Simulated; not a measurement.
# Hf2HC: a trial structure relaxed, part 2 of 3

Where does Hf2HC go from the start given, LiVS2 type (P-3m1, No. 164)?

DFT PBE, scalar-relativistic, plane waves, PAW.

### Step 3. A loose first relaxation

The input, input.yaml:

```yaml
crystal:
  lattice:
    - [3.0637218118, 0.0, 0.0]
    - [-1.5318609059, 2.6532609192, 0.0]
    - [0.0, 0.0, 5.5632400758]
  atoms:
    - { symbol: Hf, position: [0.3333333333, 0.6666666667, 0.235] }
    - { symbol: Hf, position: [0.6666666667, 0.3333333333, 0.765] }
    - { symbol: H, position: [0.0, 0.0, 0.5] }
    - { symbol: C, position: [0.0, 0.0, 0.0] }
basis:
  ecutwfc: 420
kpoints:
  mp_grid: { grid: [6, 6, 4] }
hamiltonian:
  xc: pbe
scf:
  occupations: { method: gaussian, width: 0.1 }
  lower_state_search: "off"
output:
  forces: true
  stress: true
  eigenvalues: true
relax:
  adjacent_minimum: "off"
  f_tol: 0.04
  max_steps: 70
  cell: { stress_tol: 0.4 }
```

Run with:

```
> dft run input.yaml --threads 1 --pin off --max-ram 2560MiB --backend cpu --events-out ev --progress --plain --runs-dir out
```

Output:

```text
Warning: RAYON_NUM_THREADS=1 ignored (pool sized by the plan → 1); use --threads N
Engine: dft, aarch64-unknown-linux-gnu
Pseudopotentials: kind: paw
Pseudopotential: Hf, paw, valence charge 26, recommended cutoff 420 eV (normal), Hf.paw
Pseudopotential: H, paw, valence charge 1, recommended cutoff 420 eV (normal), H.paw
Pseudopotential: C, paw, valence charge 4, recommended cutoff 420 eV (normal), C.paw
Functional definition: PBE
  parameter kappa = 0.804
  parameter beta = 0.06672455060314922
  exchange = pbe_x(kappa = kappa, mu = beta*pi^2/3)
  correlation = pbe_c(beta = beta)
Crystal: 4 atoms, lattice volume = 45.223 Å³
Basis set: ecut = 420 eV, 883 PW (Γ), exchange–correlation on 48×48×80 points (8 copies of the dense FFT grid, shifted against one another)
Bands: 35, of which v1, the nominal top of the filled ones, is band 29 counted from 1 (28 counted from 0)
Symmetry: 12 space group operations
Space group: P-3m1 (ITA 164), of the structure as read, at distance tolerance 3.6e-5 Å
k-points: 24 of 144
Non-local potential: Hf, projectors of the file, l = 0: 3, l = 1: 2, l = 2: 2, l = 3: 3
Non-local potential: H, projectors of the file, l = 0: 2, l = 1: 1
Non-local potential: C, projectors of the file, l = 0: 2, l = 1: 2, l = 2: 1
PAW form: soft (Blöchl's): semilocal exchange-correlation on the pseudo side does not see the compensation charge
PAW one-centre angular grid: Hf, 590 points (default); XC on 64 Gauss nodes
PAW one-centre angular grid: H, 110 points (default); XC on 64 Gauss nodes
PAW one-centre angular grid: C, 110 points (default); XC on 64 Gauss nodes
Initial density: superposition of atomic densities (neutral atoms: chi_scale 0, normalization atom), corrected by the library's trained network
Initial wavefunctions: pseudopotential atomic-orbital guess
Functional: x = pbe(κ = 0.804, μ = 0.2195149727645171), c = pbe(β = 0.06672455060314922)
SCF iter   1: F=—  HF=-31711.550517 eV  |F-HF|=—  |Δ(HF+E_count)|=         —  Δρ=7.35e-3  dr2=5.61e-2  ethr=1.77e-3  ⟨swp⟩=4.6  Hψ=2685  notcnv=0
preconditioner: auto → Resta (q_TF=auto, 2.836 Å⁻¹)  ε∞=6.0  [insulator: Δε(μ)=0.188 eV  Ē_g=17.920 eV  σ=0.100 eV  W_gap=0.82  n_scr=22 (ndim 8)  ℏωp=40.2 eV  f_vac=0.000  D(μ)=0.75/eV (n_scr^D=2)  ε∞_Penn≈6.0]
SCF iter   2: F=—  HF=-31711.539476 eV  |F-HF|=—  |Δ(HF+E_count)|=   1.10e-2  Δρ=4.42e-3  dr2=1.63e-2  ethr=9.84e-5  ⟨swp⟩=1.5  Hψ=1073  notcnv=0
SCF iter   3: F=—  HF=-31711.535184 eV  |F-HF|=—  |Δ(HF+E_count)|=   4.29e-3  Δρ=8.10e-4  dr2=4.00e-4  ethr=2.86e-5  ⟨swp⟩=2.6  Hψ=1325  notcnv=0
SCF iter   4: F=—  HF=-31711.534886 eV  |F-HF|=—  |Δ(HF+E_count)|=   2.98e-4  Δρ=4.05e-4  dr2=5.86e-5  ethr=7.01e-7  ⟨swp⟩=2.0  Hψ=1486  notcnv=0
SCF iter   5: F=—  HF=-31711.534851 eV  |F-HF|=—  |Δ(HF+E_count)|=   3.53e-5  Δρ=1.71e-4  dr2=6.44e-6  ethr=1.03e-7  ⟨swp⟩=2.0  Hψ=1290  notcnv=0
SCF iter   6: F=—  HF=-31711.534851 eV  |F-HF|=—  |Δ(HF+E_count)|=   6.52e-7  Δρ=2.15e-5  dr2=1.13e-7  ethr=1.13e-8  ⟨swp⟩=2.0  Hψ=1321  notcnv=0
SCF iter   7: F=-31711.534851 eV  HF=-31711.534852 eV  |F-HF|=5.06e-8  |Δ(HF+E_count)|=   4.97e-8  Δρ=4.96e-6  dr2=8.18e-9  ethr=1.75e-10  ⟨swp⟩=9.1  Hψ=3954  notcnv=0
SCF 1 converged in 7 iterations: F = -31711.534851 eV  dr2 = 8.18e-9
relax step   1: F+E_penalty+E_count = -31711.53485149 eV  Δ(F+E_penalty+E_count) = +0.000e0 eV  max|allowed force component| = 9.504e-1 eV/Å  Δτ_max = 0.0000 Å  P = +22.195 GPa  Ω = 45.223 Å³  (7 SCF iters, dr2 threshold 1.00e-7 eV, accepted)
Crystal: 4 atoms, lattice volume = 49.003 Å³
Basis set: ecut = 420 eV, 967 PW (Γ), exchange–correlation on 48×48×80 points (8 copies of the dense FFT grid, shifted against one another)
Initial density: handed on by an earlier stage of this run
Initial wavefunctions: those handed on with the density
iter 1 solved again at ethr=2.35e-4 eV; its pass at ethr=3.10e-3 eV (dr2=1.34e-1 eV) is discarded
SCF iter   1: F=—  HF=-31712.100388 eV  |F-HF|=—  |Δ(HF+E_count)|=         —  Δρ=1.33e-2  dr2=1.39e-1  ethr=2.35e-4  ⟨swp⟩=2.0  Hψ=4786  notcnv=0
preconditioner: auto → Resta (q_TF=auto, 2.798 Å⁻¹)  ε∞=5.7  [insulator: Δε(μ)=0.103 eV  Ē_g=17.855 eV  σ=0.100 eV  W_gap=0.53  n_scr=22 (ndim 8)  ℏωp=38.6 eV  f_vac=0.000  D(μ)=1.08/eV (n_scr^D=2)  ε∞_Penn≈5.7]
SCF iter   2: F=—  HF=-31712.070664 eV  |F-HF|=—  |Δ(HF+E_count)|=   2.97e-2  Δρ=4.04e-3  dr2=8.41e-3  ethr=2.35e-4  ⟨swp⟩=2.0  Hψ=1224  notcnv=0
preconditioner: auto → Kerker (q_TF=auto, 2.798 Å⁻¹)  [metal: Δε(μ)=0.069 eV  Ē_g=17.789 eV  σ=0.100 eV  W_gap=0.38  n_scr=22 (ndim 8)  ℏωp=38.6 eV  f_vac=0.000  D(μ)=1.26/eV (n_scr^D=2)]
SCF iter   3: F=—  HF=-31712.069048 eV  |F-HF|=—  |Δ(HF+E_count)|=   1.62e-3  Δρ=1.98e-3  dr2=2.16e-3  ethr=1.48e-5  ⟨swp⟩=2.0  Hψ=1442  notcnv=0
SCF iter   4: F=—  HF=-31712.068810 eV  |F-HF|=—  |Δ(HF+E_count)|=   2.38e-4  Δρ=9.63e-4  dr2=5.47e-4  ethr=3.79e-6  ⟨swp⟩=2.0  Hψ=1515  notcnv=0
SCF iter   5: F=—  HF=-31712.068554 eV  |F-HF|=—  |Δ(HF+E_count)|=   2.57e-4  Δρ=2.77e-4  dr2=4.88e-5  ethr=9.60e-7  ⟨swp⟩=2.0  Hψ=1461  notcnv=0
SCF iter   6: F=—  HF=-31712.068546 eV  |F-HF|=—  |Δ(HF+E_count)|=   8.01e-6  Δρ=9.17e-5  dr2=4.97e-6  ethr=8.56e-8  ⟨swp⟩=2.0  Hψ=1520  notcnv=0
SCF iter   7: F=-31712.068547 eV  HF=-31712.068547 eV  |F-HF|=1.83e-7  |Δ(HF+E_count)|=   1.17e-6  Δρ=3.34e-5  dr2=3.93e-7  ethr=7.02e-10  ⟨swp⟩=5.5  Hψ=5046  notcnv=0
SCF 2 converged in 7 iterations: F = -31712.068547 eV  dr2 = 3.93e-7
relax step   2: F+E_penalty+E_count = -31712.06854652 eV  Δ(F+E_penalty+E_count) = -5.337e-1 eV  max|allowed force component| = 3.032e-1 eV/Å  Δτ_max = 0.0104 Å  P = +2.418 GPa  Ω = 49.003 Å³  energy of the carried Pulay correction = -5.414e-3 eV  (7 SCF iters, dr2 threshold 4.00e-7 eV, accepted)
Crystal: 4 atoms, lattice volume = 47.997 Å³
Basis set: ecut = 420 eV, 965 PW (Γ), exchange–correlation on 48×48×80 points (8 copies of the dense FFT grid, shifted against one another)
iter 1 solved again at ethr=7.92e-5 eV; its pass at ethr=3.10e-3 eV (dr2=4.51e-2 eV) is discarded
SCF iter   1: F=—  HF=-31712.100595 eV  |F-HF|=—  |Δ(HF+E_count)|=         —  Δρ=9.99e-3  dr2=4.78e-2  ethr=7.92e-5  ⟨swp⟩=1.8  Hψ=5216  notcnv=0
preconditioner: auto → Kerker (q_TF=auto, 2.808 Å⁻¹)  [metal: Δε(μ)=0.030 eV  Ē_g=17.756 eV  σ=0.100 eV  W_gap=0.17  n_scr=22 (ndim 8)  ℏωp=39.0 eV  f_vac=0.000  D(μ)=2.20/eV (n_scr^D=22)]
SCF iter   2: F=—  HF=-31712.091903 eV  |F-HF|=—  |Δ(HF+E_count)|=   8.69e-3  Δρ=5.47e-3  dr2=1.87e-2  ethr=7.92e-5  ⟨swp⟩=1.7  Hψ=861  notcnv=0
SCF iter   3: F=—  HF=-31712.088340 eV  |F-HF|=—  |Δ(HF+E_count)|=   3.56e-3  Δρ=1.39e-3  dr2=1.18e-3  ethr=3.28e-5  ⟨swp⟩=2.0  Hψ=1532  notcnv=0
SCF iter   4: F=—  HF=-31712.088204 eV  |F-HF|=—  |Δ(HF+E_count)|=   1.36e-4  Δρ=7.28e-4  dr2=5.04e-4  ethr=2.08e-6  ⟨swp⟩=2.0  Hψ=1524  notcnv=0
SCF iter   5: F=—  HF=-31712.087991 eV  |F-HF|=—  |Δ(HF+E_count)|=   2.13e-4  Δρ=3.38e-4  dr2=9.91e-5  ethr=8.85e-7  ⟨swp⟩=2.5  Hψ=1781  notcnv=0
SCF iter   6: F=—  HF=-31712.087957 eV  |F-HF|=—  |Δ(HF+E_count)|=   3.36e-5  Δρ=2.34e-4  dr2=2.01e-5  ethr=1.74e-7  ⟨swp⟩=2.0  Hψ=1427  notcnv=0
SCF iter   7: F=—  HF=-31712.087950 eV  |F-HF|=—  |Δ(HF+E_count)|=   6.99e-6  Δρ=4.48e-5  dr2=2.00e-6  ethr=3.52e-8  ⟨swp⟩=2.0  Hψ=1429  notcnv=0
SCF iter   8: F=-31712.087950 eV  HF=-31712.087950 eV  |F-HF|=2.37e-7  |Δ(HF+E_count)|=   2.95e-7  Δρ=1.92e-5  dr2=3.11e-7  ethr=7.02e-10  ⟨swp⟩=7.3  Hψ=4460  notcnv=0
SCF 3 converged in 8 iterations: F = -31712.087950 eV  dr2 = 3.11e-7
relax step   3: F+E_penalty+E_count = -31712.08794955 eV  Δ(F+E_penalty+E_count) = -1.940e-2 eV  max|allowed force component| = 5.838e-1 eV/Å  Δτ_max = 0.0543 Å  P = +3.653 GPa  Ω = 47.997 Å³  energy of the carried Pulay correction = -4.016e-3 eV  (8 SCF iters, dr2 threshold 4.00e-7 eV, accepted)
Crystal: 4 atoms, lattice volume = 49.272 Å³
Basis set: ecut = 420 eV, 989 PW (Γ), exchange–correlation on 48×48×80 points (8 copies of the dense FFT grid, shifted against one another)
iter 1 solved again at ethr=2.35e-5 eV; its pass at ethr=3.10e-3 eV (dr2=1.34e-2 eV) is discarded
SCF iter   1: F=—  HF=-31712.131864 eV  |F-HF|=—  |Δ(HF+E_count)|=         —  Δρ=5.66e-3  dr2=1.35e-2  ethr=2.35e-5  ⟨swp⟩=2.0  Hψ=5113  notcnv=0
preconditioner: auto → Kerker (q_TF=auto, 2.795 Å⁻¹)  [metal: Δε(μ)=0.131 eV  Ē_g=17.814 eV  σ=0.100 eV  W_gap=0.48  n_scr=22 (ndim 8)  ℏωp=38.5 eV  f_vac=0.000  D(μ)=1.77/eV (n_scr^D=22)]
SCF iter   2: F=—  HF=-31712.129555 eV  |F-HF|=—  |Δ(HF+E_count)|=   2.31e-3  Δρ=3.16e-3  dr2=6.32e-3  ethr=2.35e-5  ⟨swp⟩=1.0  Hψ=840  notcnv=0
SCF iter   3: F=—  HF=-31712.128479 eV  |F-HF|=—  |Δ(HF+E_count)|=   1.08e-3  Δρ=6.94e-4  dr2=4.36e-4  ethr=1.11e-5  ⟨swp⟩=2.0  Hψ=1525  notcnv=0
SCF iter   4: F=—  HF=-31712.128282 eV  |F-HF|=—  |Δ(HF+E_count)|=   1.96e-4  Δρ=5.83e-4  dr2=1.92e-4  ethr=7.66e-7  ⟨swp⟩=2.0  Hψ=1526  notcnv=0
SCF iter   5: F=—  HF=-31712.128239 eV  |F-HF|=—  |Δ(HF+E_count)|=   4.37e-5  Δρ=1.39e-4  dr2=2.59e-5  ethr=3.36e-7  ⟨swp⟩=2.0  Hψ=1465  notcnv=0
SCF iter   6: F=—  HF=-31712.128231 eV  |F-HF|=—  |Δ(HF+E_count)|=   7.37e-6  Δρ=6.27e-5  dr2=2.50e-6  ethr=4.54e-8  ⟨swp⟩=2.0  Hψ=1333  notcnv=0
SCF iter   7: F=—  HF=-31712.128231 eV  |F-HF|=—  |Δ(HF+E_count)|=   3.30e-8  Δρ=3.49e-5  dr2=7.30e-7  ethr=4.39e-9  ⟨swp⟩=2.0  Hψ=1522  notcnv=0
SCF iter   8: F=-31712.128231 eV  HF=-31712.128231 eV  |F-HF|=1.23e-8  |Δ(HF+E_count)|=   2.02e-7  Δρ=5.95e-6  dr2=2.22e-8  ethr=7.02e-10  ⟨swp⟩=6.9  Hψ=4184  notcnv=0
SCF 4 converged in 8 iterations: F = -31712.128231 eV  dr2 = 2.22e-8
relax step   4: F+E_penalty+E_count = -31712.12823119 eV  Δ(F+E_penalty+E_count) = -4.028e-2 eV  max|allowed force component| = 8.478e-3 eV/Å  Δτ_max = 0.0341 Å  P = +0.069 GPa  Ω = 49.272 Å³  energy of the carried Pulay correction = -5.784e-3 eV  (8 SCF iters, dr2 threshold 4.00e-7 eV, accepted)
Crystal: 4 atoms, lattice volume = 49.256 Å³
iter 1 solved again at ethr=7.34e-7 eV; its pass at ethr=3.10e-3 eV (dr2=4.18e-4 eV) is discarded
SCF iter   1: F=—  HF=-31712.128419 eV  |F-HF|=—  |Δ(HF+E_count)|=         —  Δρ=5.85e-4  dr2=3.95e-4  ethr=7.34e-7  ⟨swp⟩=3.0  Hψ=4215  notcnv=0
preconditioner: auto → Kerker (q_TF=auto, 2.796 Å⁻¹)  [metal: Δε(μ)=0.050 eV  Ē_g=17.782 eV  σ=0.100 eV  W_gap=0.27  n_scr=22 (ndim 8)  ℏωp=38.5 eV  f_vac=0.000  D(μ)=1.87/eV (n_scr^D=22)]
SCF iter   2: F=—  HF=-31712.128385 eV  |F-HF|=—  |Δ(HF+E_count)|=   3.44e-5  Δρ=3.09e-4  dr2=1.49e-4  ethr=6.94e-7  ⟨swp⟩=2.0  Hψ=898  notcnv=0
SCF iter   3: F=—  HF=-31712.128356 eV  |F-HF|=—  |Δ(HF+E_count)|=   2.90e-5  Δρ=8.69e-5  dr2=1.36e-5  ethr=2.61e-7  ⟨swp⟩=2.0  Hψ=983  notcnv=0
SCF iter   4: F=—  HF=-31712.128353 eV  |F-HF|=—  |Δ(HF+E_count)|=   3.15e-6  Δρ=2.86e-5  dr2=6.35e-7  ethr=2.39e-8  ⟨swp⟩=2.0  Hψ=1424  notcnv=0
SCF iter   5: F=—  HF=-31712.128353 eV  |F-HF|=—  |Δ(HF+E_count)|=   4.22e-8  Δρ=1.91e-5  dr2=1.19e-7  ethr=7.02e-10  ⟨swp⟩=7.0  Hψ=4447  notcnv=0
SCF iter   6: F=-31712.128352 eV  HF=-31712.128352 eV  |F-HF|=2.89e-8  |Δ(HF+E_count)|=   1.64e-7  Δρ=7.67e-6  dr2=3.55e-8  ethr=2.09e-10  ⟨swp⟩=5.0  Hψ=3316  notcnv=0
SCF 5 converged in 6 iterations: F = -31712.128352 eV  dr2 = 3.55e-8
relax step   5: F+E_penalty+E_count = -31712.12835243 eV  Δ(F+E_penalty+E_count) = -1.212e-4 eV  max|allowed force component| = 7.224e-2 eV/Å  Δτ_max = 0.0023 Å  P = +0.239 GPa  Ω = 49.256 Å³  energy of the carried Pulay correction = -5.761e-3 eV  (6 SCF iters, dr2 threshold 4.00e-7 eV, accepted)
Crystal: 4 atoms, lattice volume = 49.279 Å³
iter 1 solved again at ethr=5.33e-7 eV; its pass at ethr=3.10e-3 eV (dr2=3.04e-4 eV) is discarded
SCF iter   1: F=—  HF=-31712.128624 eV  |F-HF|=—  |Δ(HF+E_count)|=         —  Δρ=5.19e-4  dr2=2.86e-4  ethr=5.33e-7  ⟨swp⟩=2.9  Hψ=4160  notcnv=0
preconditioner: auto → Kerker (q_TF=auto, 2.795 Å⁻¹)  [metal: Δε(μ)=0.056 eV  Ē_g=17.778 eV  σ=0.100 eV  W_gap=0.30  n_scr=22 (ndim 8)  ℏωp=38.5 eV  f_vac=0.000  D(μ)=1.80/eV (n_scr^D=22)]
SCF iter   2: F=—  HF=-31712.128597 eV  |F-HF|=—  |Δ(HF+E_count)|=   2.67e-5  Δρ=2.51e-4  dr2=9.50e-5  ethr=5.02e-7  ⟨swp⟩=2.0  Hψ=928  notcnv=0
SCF iter   3: F=—  HF=-31712.128579 eV  |F-HF|=—  |Δ(HF+E_count)|=   1.78e-5  Δρ=7.29e-5  dr2=1.15e-5  ethr=1.67e-7  ⟨swp⟩=2.0  Hψ=970  notcnv=0
SCF iter   4: F=—  HF=-31712.128577 eV  |F-HF|=—  |Δ(HF+E_count)|=   2.23e-6  Δρ=2.50e-5  dr2=3.43e-7  ethr=7.02e-10  ⟨swp⟩=6.8  Hψ=5377  notcnv=0
SCF iter   5: F=-31712.128576 eV  HF=-31712.128576 eV  |F-HF|=8.07e-8  |Δ(HF+E_count)|=   5.57e-7  Δρ=2.21e-5  dr2=1.71e-7  ethr=6.02e-10  ⟨swp⟩=5.1  Hψ=3427  notcnv=0
SCF 6 converged in 5 iterations: F = -31712.128576 eV  dr2 = 1.71e-7
relax step   6: F+E_penalty+E_count = -31712.12857625 eV  Δ(F+E_penalty+E_count) = -2.238e-4 eV  max|allowed force component| = 6.707e-3 eV/Å  Δτ_max = 0.0023 Å  P = +0.039 GPa  Ω = 49.279 Å³  energy of the carried Pulay correction = -5.792e-3 eV  (5 SCF iters, dr2 threshold 4.00e-7 eV, accepted)
Basis set: ecut = 420 eV, 989 PW (Γ), exchange–correlation on 48×48×72 points (8 copies of the dense FFT grid, shifted against one another)
Initial wavefunctions: pseudopotential atomic-orbital guess (no wavefunctions were taken with the density)
iter 1 solved again at ethr=7.97e-8 eV; its pass at ethr=3.10e-3 eV (dr2=4.54e-5 eV) is discarded
SCF iter   1: F=—  HF=-31712.138958 eV  |F-HF|=—  |Δ(HF+E_count)|=         —  Δρ=5.52e-4  dr2=2.58e-5  ethr=7.97e-8  ⟨swp⟩=3.5  Hψ=5157  notcnv=0
preconditioner: auto → Kerker (q_TF=auto, 2.795 Å⁻¹)  [metal: Δε(μ)=0.053 eV  Ē_g=17.779 eV  σ=0.100 eV  W_gap=0.29  n_scr=22 (ndim 8)  ℏωp=38.5 eV  f_vac=0.000  D(μ)=1.81/eV (n_scr^D=22)]
SCF iter   2: F=—  HF=-31712.139040 eV  |F-HF|=—  |Δ(HF+E_count)|=   8.18e-5  Δρ=2.94e-4  dr2=5.36e-6  ethr=4.53e-8  ⟨swp⟩=2.6  Hψ=1377  notcnv=0
SCF iter   3: F=—  HF=-31712.139067 eV  |F-HF|=—  |Δ(HF+E_count)|=   2.70e-5  Δρ=6.92e-5  dr2=3.64e-7  ethr=9.40e-9  ⟨swp⟩=2.0  Hψ=1340  notcnv=0
SCF iter   4: F=—  HF=-31712.139068 eV  |F-HF|=—  |Δ(HF+E_count)|=   7.71e-7  Δρ=2.26e-5  dr2=8.34e-8  ethr=6.38e-10  ⟨swp⟩=2.2  Hψ=1588  notcnv=0
SCF iter   5: F=—  HF=-31712.139068 eV  |F-HF|=—  |Δ(HF+E_count)|=   7.95e-8  Δρ=3.68e-6  dr2=4.29e-9  ethr=1.46e-10  ⟨swp⟩=2.1  Hψ=1364  notcnv=0
SCF iter   6: F=-31712.139068 eV  HF=-31712.139068 eV  |F-HF|=3.53e-10  |Δ(HF+E_count)|=   1.93e-9  Δρ=7.07e-7  dr2=4.69e-10  ethr=4.49e-12  ⟨swp⟩=5.5  Hψ=3417  notcnv=0
SCF 7 converged in 6 iterations: F = -31712.139068 eV  dr2 = 4.69e-10
relax step   7: F+E_penalty+E_count = -31712.13906777 eV  Δ(F+E_penalty+E_count) = -1.049e-2 eV  max|allowed force component| = 1.994e-3 eV/Å  Δτ_max = 0.0000 Å  P = +0.204 GPa  Ω = 49.279 Å³  stress off target by 3.13e-1 GPa  SCF on the basis re-selected at this cell (its energy is not comparable with the rows above)  (6 SCF iters)
basis re-selected at this cell: Δ(F+E_penalty+E_count) = -1.049e-2 eV, ΔP = +0.165 GPa vs the last step (what re-selecting the basis moved, of the pressure what is left beyond the Pulay correction that the steps carried, after the strain that the cell walked since its last selection, with what the two solves' SCF thresholds leave and, on support functions, any second-order correction that the steps lacked; it is no measure of the basis error at this ecutwfc). The dense FFT grid was sized anew with the basis: this SCF ran on 24×24×36 points, the steps before it on 24×24×40, so part of this shift can come from that change (see relax.cell in the input reference). This SCF's stress stands 3.13e-1 GPa from its target on what of the cell is left free (relax.cell.stress_tol is 4.00e-1 GPa) and its largest allowed force component is 1.99e-3 eV/Å (relax.f_tol is 4.00e-2 eV/Å): within both
SCF converged after 6 iterations
Free energy (F): -31712.139068 eV
Harris-Foulkes:  -31712.139068 eV  (|F-HF|=3.53e-10)
Internal energy: -31712.130023 eV  (E = F + TS)
E sigma→0 (E₀):  -31712.134545 eV
Entropy (-TS):   -0.009045 eV (-2.261 meV/atom)
Fermi energy:    19.576850 eV
--- Per-component energies (eV) ---
  E_band       = 134.698716
  E_kinetic    = 949.437544
  E_local      = -10259.867514  (includes V_loc(G=0)·N_el)
  E_nonlocal   = -2460.153801
  E_hartree    = 4835.809312
  E_xc         = -658.396043
  E_vxc        = -605.485181  (∫ρ·V_xc dr)
  E_paw        = -13954.512936  (= ΣΔE_a)
  E_vpaw       = 2839.149635  (= ΣTr[D̂ρ^β])
  E_aug_tail   = -0.001100  (compensation charges beyond the density's cutoff)
  E_ewald      = -10164.445485
  E_smearing   = -0.009045  (= −TS)
  E_closure    = -0.000000  (closes the sum)
  Σ components = -31712.139068   (vs F -31712.139068, Δ=0.00e0)
--- Forces (eV/Å), atoms counted from 1 ---
  atom   1  Hf    -0.00000000     0.00000000     0.00199413
  atom   2  Hf     0.00000000    -0.00000000    -0.00199413
  atom   3  H      0.00000000     0.00000000     0.00000000
  atom   4  C      0.00000000     0.00000000     0.00000000
  max |Σ_I F_I| component: 1.85e-17 eV/Å
--- Stress (GPa, compression-positive) ---
        0.313005       0.000000       0.000000
       -0.000000       0.313005       0.000000
        0.000000       0.000000      -0.013611
  P = ⅓ Tr σ = 0.2041 GPa (2.041 kbar)
--- Band table (eV; the first three rows and the last of 24) ---
  k-point 0: bands = ["-41.8844", "-41.8389", "-11.0049", "-10.3761", "-10.3761", "-10.3083", "-10.2968", "-10.2968", "7.6240", "8.1527", "8.1623", "8.1643", "8.1643", "8.1762", "8.1868", "8.1868", "8.2049", "8.2049", "8.2221", "8.2221", "8.2433", "8.2459", "8.3796", "13.7225", "14.0286", "17.2609", "17.2609", "20.7414", "21.3761", "21.3761", "22.1857", "22.1857", "22.9639", "22.9639", "23.3205"]
  k-point 1: bands = ["-41.8788", "-41.8446", "-10.9168", "-10.4071", "-10.3655", "-10.3655", "-10.3075", "-10.3075", "7.7775", "8.1495", "8.1605", "8.1605", "8.1645", "8.1812", "8.1812", "8.1817", "8.2106", "8.2106", "8.2269", "8.2269", "8.2436", "8.2456", "8.4778", "12.2645", "15.6520", "17.1900", "17.1900", "20.0692", "20.9174", "20.9174", "22.7321", "22.7321", "23.5233", "23.6679", "23.6679"]
  k-point 2: bands = ["-41.8697", "-41.8537", "-10.7610", "-10.5735", "-10.3470", "-10.3470", "-10.3260", "-10.3260", "7.9018", "8.1431", "8.1590", "8.1590", "8.1733", "8.1733", "8.1752", "8.1822", "8.2224", "8.2224", "8.2254", "8.2254", "8.2440", "8.2451", "8.6735", "11.4812", "16.8244", "17.1251", "17.1251", "19.0678", "20.6137", "20.6137", "23.6253", "23.6253", "24.1272", "24.1272", "24.2001"]
  k-point 23: bands = ["-41.8293", "-41.8293", "-10.8205", "-10.8205", "-10.7634", "-10.6736", "-10.4104", "-10.4104", "8.0810", "8.1793", "8.1793", "8.1816", "8.1835", "8.1905", "8.1905", "8.1998", "8.1998", "8.2001", "8.2036", "8.2036", "8.2277", "8.2277", "9.8687", "13.9974", "15.3695", "15.3695", "17.4449", "19.1797", "19.1797", "21.3036", "22.6664", "22.6664", "25.3125", "25.3125", "27.0532"]
--- Relaxed structure (6 steps of the walk, 6 accepted, 1 SCFs on fresh bases) ---
  F+E_penalty+E_count = -31712.13906777 eV   max|allowed force component| = 1.994e-3 eV/Å   (the final SCF, on the basis selected at the relaxed cell)
  cell:  # Å, volume = 49.2789 Å³
    - [3.265894679194578, -2.415243488455026e-33, 9.797297047193056e-18]
    - [-1.632947339597289, 2.8283477582669345, -4.8986485235965265e-18]
    - [1.7790360520656192e-17, -1.3908949417248523e-33, 5.3348987956298215]
  atoms:
    - { symbol: Hf, position: [0.33333333333333337, 0.6666666666666669, 0.2404846971164537] }
    - { symbol: Hf, position: [0.6666666666666667, 0.3333333333333333, 0.7595153028835465] }
    - { symbol: H, position: [7.703719777548943e-34, 2.882697986495982e-36, 0.5000000000000001] }
    - { symbol: C, position: [1.9369094044192938e-34, -1.2206571965769068e-34, -3.118189135002146e-19] }
```

Run time: 22 s. Hardware: 1 thread of Arm Neoverse V1, shared host; peak memory 0.33 GiB.

Relaxation path:

| step | energy from step 1 (eV/cell) | largest force component (eV/Å) | pressure (GPa) | volume (Å³) |
| --- | --- | --- | --- | --- |
| 1 | 0.0000 | 0.9504 | 22.20 | 45.22 |
| 2 | -0.5337 | 0.3032 | 2.42 | 49.00 |
| 3 | -0.5531 | 0.5838 | 3.65 | 48.00 |
| 4 | -0.5934 | 0.0085 | 0.07 | 49.27 |
| 5 | -0.5935 | 0.0722 | 0.24 | 49.26 |
| 6 | -0.5937 | 0.0067 | 0.04 | 49.28 |
| 7 | -0.6042 | 0.0020 | 0.20 | 49.28 |

Step 1 is the start. Step 7 repeats the geometry before it on a plane-wave basis chosen anew for that cell, so its energy need not be comparable with the rows above.

|  | before | after | change |
| --- | --- | --- | --- |
| a (Å) | 3.064 | 3.266 | +6.6 % |
| b (Å) | 3.064 | 3.266 | +6.6 % |
| c (Å) | 5.563 | 5.335 | -4.1 % |
| volume (Å³/atom) | 11.31 | 12.32 | +9.0 % |
| shortest distance (Å) | 2.200 | 2.281 | +3.7 % |
| space group (0.01 Å) | P-3m1 | P-3m1 | same |

Forces and stress were held to the start's 12 operations: a distortion of lower symmetry was not tested.

[end of part 2 of 3]
